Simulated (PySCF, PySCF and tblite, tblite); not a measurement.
# C₉H₁₀O₃: conformers and averaged spectra

Which conformers does C₉H₁₀O₃ (`COC(=O)c1ccc(OC)cc1`) populate, and what do their averaged NMR parameters look like?

Computed with tblite 0.8.0 (tight binding) and PySCF 2.14.0 (DFT, with response routines of our own); each step states its level. Atoms count from 0 throughout.

## (1) The starting structure

22 atoms, charge 0, multiplicity 1; geometry from: MMFF94s geometry.

Bonds of the start (Å): C0–H12 1.10, C0–H13 1.10, C0–H14 1.10, C0–O1 1.42, C10–C11 1.40, C10–H20 1.08, C11–H21 1.08, C2–C4 1.48, C2–O3 1.21, C4–C11 1.40, C4–C5 1.40, C5–C6 1.40, C5–H15 1.08, C6–C7 1.40, C6–H16 1.09, C7–C10 1.40, C7–O8 1.36, C9–H17 1.10, C9–H18 1.10, C9–H19 1.10, O1–C2 1.37, O8–C9 1.42.

## (2) GFN2-xTB relaxation, conformer 1

Job settings and geometry (Å):

```
{"job": {"xc": "GFN2-xTB", "basis": "xTB", "kind": "relax"}, "charge": 0, "multiplicity": 1}
C     -4.421900     0.304700     0.091600
O     -3.041000     0.549000    -0.115900
C     -2.230300    -0.470000     0.325600
O     -2.620600    -1.498600     0.828800
C     -0.807200    -0.147500     0.089100
C     -0.395600     1.051300    -0.512900
C      0.972300     1.299900    -0.714400
C      1.938500     0.362000    -0.321900
O      3.229000     0.722600    -0.579500
C      4.237400    -0.196600    -0.203900
C      1.517200    -0.839200     0.262400
C      0.153600    -1.090600     0.468700
H     -4.983500     1.177200    -0.273900
H     -4.749000    -0.576100    -0.470900
H     -4.655400     0.202200     1.160200
H     -1.112900     1.805900    -0.809200
H      1.288900     2.233400    -1.168200
H      4.140400    -1.142800    -0.757900
H      5.205800     0.248900    -0.470800
H      4.248100    -0.364500     0.879500
H      2.225800    -1.589800     0.583100
H     -0.149800    -2.022100     0.930400
```

Run with:

```
OMP_NUM_THREADS=1 python ens_run.py task.json out
```

One launch serves the whole session.

Standard output:

```text
step      E/eV     max force
  0    -994.96464    1.198
  1    -995.02525    0.451
  2    -995.04750    0.300
  3    -995.05802    0.259
  4    -995.06377    0.204
  5    -995.06849    0.159
  6    -995.07052    0.171
  7    -995.07174    0.080
  8    -995.07242    0.059
  9    -995.07291    0.059
 10    -995.07319    0.053
 11    -995.07347    0.037
 12    -995.07347    0.037
 13    -995.07357    0.030
 14    -995.07370    0.032
 15    -995.07376    0.028
 16    -995.07385    0.025
 17    -995.07392    0.019
 18    -995.07396    0.018
 19    -995.07401    0.018
 20    -995.07404    0.017
 21    -995.07405    0.012
 22    -995.07407    0.009
 23    -995.07408    0.012
 24    -995.07409    0.008
 25    -995.07409    0.004
```

Gain 0.109 eV; displacement 0.03 Å root mean square.

GFN2-xTB relaxation, conformer 2:

Job settings and geometry (Å):

```
{"job": {"xc": "GFN2-xTB", "basis": "xTB", "kind": "relax"}, "charge": 0, "multiplicity": 1}
C      4.280000     0.751000     0.000800
O      2.843700     0.706900     0.105400
C      2.301700    -0.407400    -0.436500
O      2.899100    -1.296900    -1.006000
C      0.811400    -0.385900    -0.274000
C      0.071600    -1.456400    -0.802100
C     -1.314400    -1.475100    -0.676800
C     -1.983800    -0.432300    -0.026900
O     -3.343000    -0.588100     0.023800
C     -4.088400     0.446600     0.670400
C     -1.262100     0.631300     0.484800
C      0.132700     0.657300     0.364200
H      4.610500     1.678100     0.486700
H      4.732700    -0.095000     0.518300
H      4.568600     0.781800    -1.048600
H      0.577700    -2.277100    -1.291300
H     -1.877000    -2.312400    -1.075900
H     -3.963000     1.397600     0.145100
H     -5.144700     0.182100     0.629300
H     -3.799400     0.534900     1.727400
H     -1.744600     1.469500     0.997000
H      0.680300     1.508900     0.776300
```

Standard output:

```text
step      E/eV     max force
  0    -994.95497    1.302
  1    -995.02093    0.533
  2    -995.04050    0.264
  3    -995.05063    0.291
  4    -995.05694    0.275
  5    -995.06163    0.136
  6    -995.06430    0.102
  7    -995.06559    0.072
  8    -995.06636    0.056
  9    -995.06687    0.064
 10    -995.06720    0.056
 11    -995.06744    0.035
 12    -995.06744    0.035
 13    -995.06754    0.026
 14    -995.06771    0.034
 15    -995.06777    0.032
 16    -995.06789    0.021
 17    -995.06795    0.018
 18    -995.06801    0.020
 19    -995.06806    0.020
 20    -995.06809    0.018
 21    -995.06811    0.024
 22    -995.06812    0.013
 23    -995.06814    0.009
 24    -995.06815    0.004
 25    -995.06815    0.004
```

Gain 0.113 eV; displacement 0.03 Å root mean square.

## (3) Shieldings, conformer 1: KT2/6-31G*

Job settings and geometry (Å):

```
{"job": {"xc": "KT2", "basis": "6-31G*", "kind": "nmr", "pop": true}, "charge": 0, "multiplicity": 1}
C     -4.422429     0.305313     0.094348
O     -3.036632     0.534087    -0.099774
C     -2.217792    -0.450279     0.313589
O     -2.624250    -1.469813     0.818696
C     -0.793832    -0.139385     0.079711
C     -0.378653     1.055792    -0.509695
C      0.959949     1.299107    -0.707394
C      1.920831     0.357100    -0.322399
O      3.209310     0.699375    -0.564491
C      4.232086    -0.199068    -0.202809
C      1.508491    -0.836542     0.267032
C      0.162745    -1.074844     0.462349
H     -4.932398     1.185262    -0.289583
H     -4.740285    -0.589003    -0.446068
H     -4.640447     0.167584     1.155663
H     -1.114824     1.784965    -0.807927
H      1.300741     2.216193    -1.161490
H      4.139002    -1.149514    -0.737246
H      5.163734     0.285667    -0.490095
H      4.239010    -0.385919     0.875443
H      2.225355    -1.581260     0.574721
H     -0.170122    -1.995433     0.917328
```

Standard output:

```text
coarse grid: 19232 points
cycle   1  E = -584.0746803138  dE =  1.999e+00  |g| = 1.144e+00  |ddm| = 4.889e+00
cycle   2  E = -583.1662843988  dE =  9.084e-01  |g| = 2.340e+00  |ddm| = 3.788e+00
cycle   3  E = -584.2616084740  dE = -1.095e+00  |g| = 5.973e-01  |ddm| = 3.084e+00
cycle   4  E = -584.3367484982  dE = -7.514e-02  |g| = 1.763e-01  |ddm| = 7.095e-01
cycle   5  E = -584.3416093241  dE = -4.861e-03  |g| = 7.735e-02  |ddm| = 2.066e-01
cycle   6  E = -584.3430062768  dE = -1.397e-03  |g| = 2.201e-02  |ddm| = 1.038e-01
cycle   7  E = -584.3431179848  dE = -1.117e-04  |g| = 9.099e-03  |ddm| = 3.353e-02
cycle   8  E = -584.3431400981  dE = -2.211e-05  |g| = 2.169e-03  |ddm| = 1.232e-02
cycle   9  E = -584.3431412704  dE = -1.172e-06  |g| = 6.605e-04  |ddm| = 3.175e-03
final grid: 188216 points
cycle  10  E = -584.1267935278  dE = -2.473e-04  |g| = 1.265e-02  |ddm| = 8.612e-02
cycle  11  E = -584.1267559296  dE =  3.760e-05  |g| = 1.831e-02  |ddm| = 3.387e-02
cycle  12  E = -584.1268224899  dE = -6.656e-05  |g| = 5.848e-03  |ddm| = 2.299e-02
cycle  13  E = -584.1268307343  dE = -8.244e-06  |g| = 9.671e-04  |ddm| = 6.780e-03
cycle  14  E = -584.1268309293  dE = -1.950e-07  |g| = 3.746e-04  |ddm| = 1.269e-03
cycle  15  E = -584.1268309568  dE = -2.748e-08  |g| = 1.296e-04  |ddm| = 4.733e-04
cycle  16  E = -584.1268309602  dE = -3.444e-09  |g| = 4.583e-05  |ddm| = 1.687e-04
cycle  17  E = -584.1268309607  dE = -4.757e-10  |g| = 1.539e-05  |ddm| = 6.145e-05
converged SCF energy = -584.1268309607

GIAO shielding tensors (ppm)
atom      isotropic    diamagn.    paramagn.     s11        s22        s33       span
  0 C      144.975     240.408     -95.433    117.608    131.807    185.511     67.903
  1 O      175.987     398.148    -222.161     23.268    249.846    254.846    231.577
  2 C       47.357     252.840    -205.483    -26.366     81.604     86.832    113.197
  3 O       -6.092     402.753    -408.845   -224.224   -129.732    335.681    559.905
  4 C       86.357     255.025    -168.668     16.518     72.358    170.195    153.677
  5 C       80.121     262.385    -182.264     -1.735     61.192    180.906    182.640
  6 C       91.798     260.319    -168.521     24.229     79.582    171.582    147.352
  7 C       49.693     255.444    -205.751    -12.073     35.516    125.635    137.707
  8 O      226.590     390.397    -163.807    130.347    258.596    290.826    160.479
  9 C      142.469     245.102    -102.633    115.492    125.444    186.472     70.980
 10 C       99.446     263.104    -163.659     29.045     83.525    185.768    156.723
 11 C       77.855     262.248    -184.392     -9.589     60.857    182.297    191.886
 12 H       28.784      27.217       1.567     25.073     27.649     33.629      8.556
 13 H       28.303      26.371       1.932     24.515     26.212     34.183      9.669
 14 H       28.307      26.428       1.880     24.517     26.213     34.192      9.675
 15 H       24.646      33.137      -8.492     19.630     24.731     29.576      9.946
 16 H       25.841      31.125      -5.284     21.769     26.471     29.284      7.515
 17 H       28.556      28.466       0.090     25.180     26.408     34.080      8.900
 18 H       28.197      27.622       0.575     23.973     27.087     33.530      9.557
 19 H       28.558      28.533       0.025     25.187     26.402     34.084      8.897
 20 H       25.963      32.784      -6.821     21.319     26.292     30.278      8.958
 21 H       24.411      33.244      -8.833     19.846     24.540     28.846      9.000
```

It took 62 s on 1 thread of Arm Neoverse V1, shared host; peak memory 0.79 GiB.

Key values: HOMO -5.42 eV, LUMO -1.49 eV; dipole 2.05 D.

## (4) Single-point energy, conformer 1: PBE0/def2-SVP

Changed since step 3:

```diff
@@ -1,2 +1,2 @@
-{"job": {"xc": "KT2", "basis": "6-31G*", "kind": "nmr", "pop": true}, "charge": 0, "multiplicity": 1}
+{"job": {"xc": "PBE0", "basis": "def2-SVP", "kind": "sp"}, "charge": 0, "multiplicity": 1}
 C     -4.422429     0.305313     0.094348
```

Standard output:

```text
coarse grid: 19232 points
cycle   1  E = -573.3039723067  dE =  2.179e+00  |g| = 9.559e-01  |ddm| = 5.560e+00
cycle   2  E = -572.9648638077  dE =  3.391e-01  |g| = 1.644e+00  |ddm| = 2.794e+00
cycle   3  E = -573.4661618724  dE = -5.013e-01  |g| = 2.951e-01  |ddm| = 2.021e+00
cycle   4  E = -573.4827408573  dE = -1.658e-02  |g| = 9.503e-02  |ddm| = 3.768e-01
cycle   5  E = -573.4843229529  dE = -1.582e-03  |g| = 2.609e-02  |ddm| = 9.208e-02
cycle   6  E = -573.4844832482  dE = -1.603e-04  |g| = 6.608e-03  |ddm| = 3.865e-02
cycle   7  E = -573.4844930246  dE = -9.776e-06  |g| = 2.480e-03  |ddm| = 1.033e-02
final grid: 188216 points
cycle   8  E = -573.5858224094  dE = -3.272e-05  |g| = 1.602e-02  |ddm| = 6.474e-02
cycle   9  E = -573.5857453474  dE =  7.706e-05  |g| = 2.544e-02  |ddm| = 4.066e-02
cycle  10  E = -573.5858743720  dE = -1.290e-04  |g| = 2.639e-03  |ddm| = 2.666e-02
cycle  11  E = -573.5858758550  dE = -1.483e-06  |g| = 5.935e-04  |ddm| = 2.946e-03
cycle  12  E = -573.5858759244  dE = -6.941e-08  |g| = 1.918e-04  |ddm| = 7.920e-04
cycle  13  E = -573.5858759319  dE = -7.450e-09  |g| = 6.363e-05  |ddm| = 2.691e-04
cycle  14  E = -573.5858759328  dE = -8.715e-10  |g| = 2.370e-05  |ddm| = 9.384e-05
converged SCF energy = -573.5858759328
```

Wall time 20 s (1 thread of Arm Neoverse V1, shared host); peak memory 0.85 GiB.

Key values: HOMO -6.66 eV, LUMO -0.92 eV; dipole 1.89 D.

## (5) Shieldings, conformer 2: KT2/6-31G*

Job settings and geometry (Å):

```
{"job": {"xc": "KT2", "basis": "6-31G*", "kind": "nmr", "pop": false}, "charge": 0, "multiplicity": 1}
C      4.264337     0.752173     0.001094
O      2.851774     0.694556     0.111674
C      2.267347    -0.390069    -0.431199
O      2.895307    -1.264089    -0.979544
C      0.799250    -0.380996    -0.277801
C      0.065968    -1.451564    -0.794225
C     -1.302365    -1.481204    -0.673303
C     -1.978340    -0.437880    -0.030573
O     -3.326009    -0.561679     0.035983
C     -4.073478     0.449992     0.669514
C     -1.248890     0.631571     0.485945
C      0.126771     0.655323     0.361048
H      4.569956     1.675482     0.486888
H      4.719892    -0.109992     0.493019
H      4.564038     0.753344    -1.049159
H      0.597678    -2.250467    -1.287779
H     -1.883442    -2.300177    -1.066549
H     -3.955330     1.413286     0.163635
H     -5.112943     0.133321     0.601542
H     -3.795799     0.554666     1.722940
H     -1.743880     1.449031     0.986238
H      0.687749     1.484758     0.761936
```

Standard output:

```text
coarse grid: 19232 points
cycle   1  E = -584.0750421256  dE =  2.000e+00  |g| = 1.146e+00  |ddm| = 4.890e+00
cycle   2  E = -583.1382637132  dE =  9.368e-01  |g| = 2.363e+00  |ddm| = 3.819e+00
cycle   3  E = -584.2576272574  dE = -1.119e+00  |g| = 6.133e-01  |ddm| = 3.131e+00
cycle   4  E = -584.3378334898  dE = -8.021e-02  |g| = 1.770e-01  |ddm| = 7.265e-01
cycle   5  E = -584.3428812739  dE = -5.048e-03  |g| = 7.527e-02  |ddm| = 2.058e-01
cycle   6  E = -584.3442291469  dE = -1.348e-03  |g| = 1.829e-02  |ddm| = 9.945e-02
cycle   7  E = -584.3443042795  dE = -7.513e-05  |g| = 7.843e-03  |ddm| = 2.749e-02
cycle   8  E = -584.3443199344  dE = -1.565e-05  |g| = 2.202e-03  |ddm| = 1.035e-02
cycle   9  E = -584.3443211737  dE = -1.239e-06  |g| = 7.172e-04  |ddm| = 3.201e-03
final grid: 188216 points
cycle  10  E = -584.1267244607  dE = -2.407e-04  |g| = 1.222e-02  |ddm| = 8.105e-02
cycle  11  E = -584.1266996489  dE =  2.481e-05  |g| = 1.624e-02  |ddm| = 3.244e-02
cycle  12  E = -584.1267550751  dE = -5.543e-05  |g| = 5.162e-03  |ddm| = 2.069e-02
cycle  13  E = -584.1267607398  dE = -5.665e-06  |g| = 9.817e-04  |ddm| = 5.424e-03
cycle  14  E = -584.1267609239  dE = -1.841e-07  |g| = 3.828e-04  |ddm| = 1.207e-03
cycle  15  E = -584.1267609532  dE = -2.935e-08  |g| = 1.024e-04  |ddm| = 4.623e-04
cycle  16  E = -584.1267609553  dE = -2.105e-09  |g| = 4.121e-05  |ddm| = 1.461e-04
cycle  17  E = -584.1267609557  dE = -3.970e-10  |g| = 1.686e-05  |ddm| = 6.298e-05
converged SCF energy = -584.1267609557

GIAO shielding tensors (ppm)
atom      isotropic    diamagn.    paramagn.     s11        s22        s33       span
  0 C      144.979     240.489     -95.510    117.622    131.827    185.489     67.867
  1 O      176.475     399.294    -222.818     23.610    249.266    256.549    232.939
  2 C       47.394     252.124    -204.730    -26.372     81.751     86.804    113.176
  3 O       -7.998     401.244    -409.242   -228.800   -130.901    335.705    564.505
  4 C       86.391     254.891    -168.500     16.519     72.402    170.251    153.731
  5 C       78.723     260.558    -181.835     -7.591     61.337    182.422    190.014
  6 C       91.417     259.573    -168.156     23.723     78.821    171.707    147.985
  7 C       49.661     255.313    -205.652    -12.119     35.463    125.639    137.757
  8 O      226.517     389.510    -162.993    129.928    258.779    290.844    160.916
  9 C      142.415     245.871    -103.456    115.569    125.320    186.356     70.788
 10 C       99.883     263.498    -163.616     29.740     84.135    185.774    156.034
 11 C       79.325     263.953    -184.627     -3.571     60.779    180.768    184.339
 12 H       28.792      27.564       1.229     25.084     27.678     33.615      8.530
 13 H       28.298      26.438       1.859     24.517     26.192     34.184      9.667
 14 H       28.309      26.461       1.848     24.531     26.189     34.209      9.678
 15 H       24.446      31.901      -7.455     19.920     24.852     28.566      8.646
 16 H       25.744      30.004      -4.260     21.699     26.452     29.082      7.384
 17 H       28.569      28.945      -0.375     25.191     26.469     34.048      8.857
 18 H       28.190      27.762       0.428     23.956     27.098     33.517      9.561
 19 H       28.569      28.926      -0.356     25.186     26.480     34.041      8.856
 20 H       26.077      33.813      -7.736     21.409     26.308     30.514      9.104
 21 H       24.610      34.359      -9.749     19.542     24.421     29.867     10.325
```

Wall time 59 s (1 thread of Arm Neoverse V1, shared host); peak memory 0.82 GiB.

In short: HOMO -5.43 eV, LUMO -1.50 eV; dipole 3.43 D.

## (6) Single-point energy, conformer 2: PBE0/def2-SVP

Changed since step 5:

```diff
@@ -1,2 +1,2 @@
-{"job": {"xc": "KT2", "basis": "6-31G*", "kind": "nmr", "pop": false}, "charge": 0, "multiplicity": 1}
+{"job": {"xc": "PBE0", "basis": "def2-SVP", "kind": "sp"}, "charge": 0, "multiplicity": 1}
 C      4.264337     0.752173     0.001094
```

Standard output:

```text
coarse grid: 19232 points
cycle   1  E = -573.3040708352  dE =  2.180e+00  |g| = 9.572e-01  |ddm| = 5.561e+00
cycle   2  E = -572.9554581336  dE =  3.486e-01  |g| = 1.657e+00  |ddm| = 2.793e+00
cycle   3  E = -573.4662936469  dE = -5.108e-01  |g| = 3.002e-01  |ddm| = 2.030e+00
cycle   4  E = -573.4835779001  dE = -1.728e-02  |g| = 9.472e-02  |ddm| = 3.806e-01
cycle   5  E = -573.4851574852  dE = -1.580e-03  |g| = 2.525e-02  |ddm| = 9.080e-02
cycle   6  E = -573.4853077046  dE = -1.502e-04  |g| = 5.867e-03  |ddm| = 3.742e-02
cycle   7  E = -573.4853154205  dE = -7.716e-06  |g| = 1.941e-03  |ddm| = 8.559e-03
final grid: 188216 points
cycle   8  E = -573.5857458404  dE = -3.211e-05  |g| = 1.496e-02  |ddm| = 6.584e-02
cycle   9  E = -573.5856852432  dE =  6.060e-05  |g| = 2.327e-02  |ddm| = 3.704e-02
cycle  10  E = -573.5857905962  dE = -1.054e-04  |g| = 2.609e-03  |ddm| = 2.374e-02
cycle  11  E = -573.5857919775  dE = -1.381e-06  |g| = 5.894e-04  |ddm| = 2.830e-03
cycle  12  E = -573.5857920470  dE = -6.958e-08  |g| = 1.640e-04  |ddm| = 7.384e-04
cycle  13  E = -573.5857920525  dE = -5.501e-09  |g| = 4.746e-05  |ddm| = 2.297e-04
cycle  14  E = -573.5857920530  dE = -4.425e-10  |g| = 2.020e-05  |ddm| = 7.462e-05
converged SCF energy = -573.5857920530
```

Run time: 20 s. Hardware: 1 thread of Arm Neoverse V1, shared host; peak memory 0.87 GiB.

Key values: HOMO -6.67 eV, LUMO -0.92 eV; dipole 3.48 D.

(Part 1 of 2 ends here.)
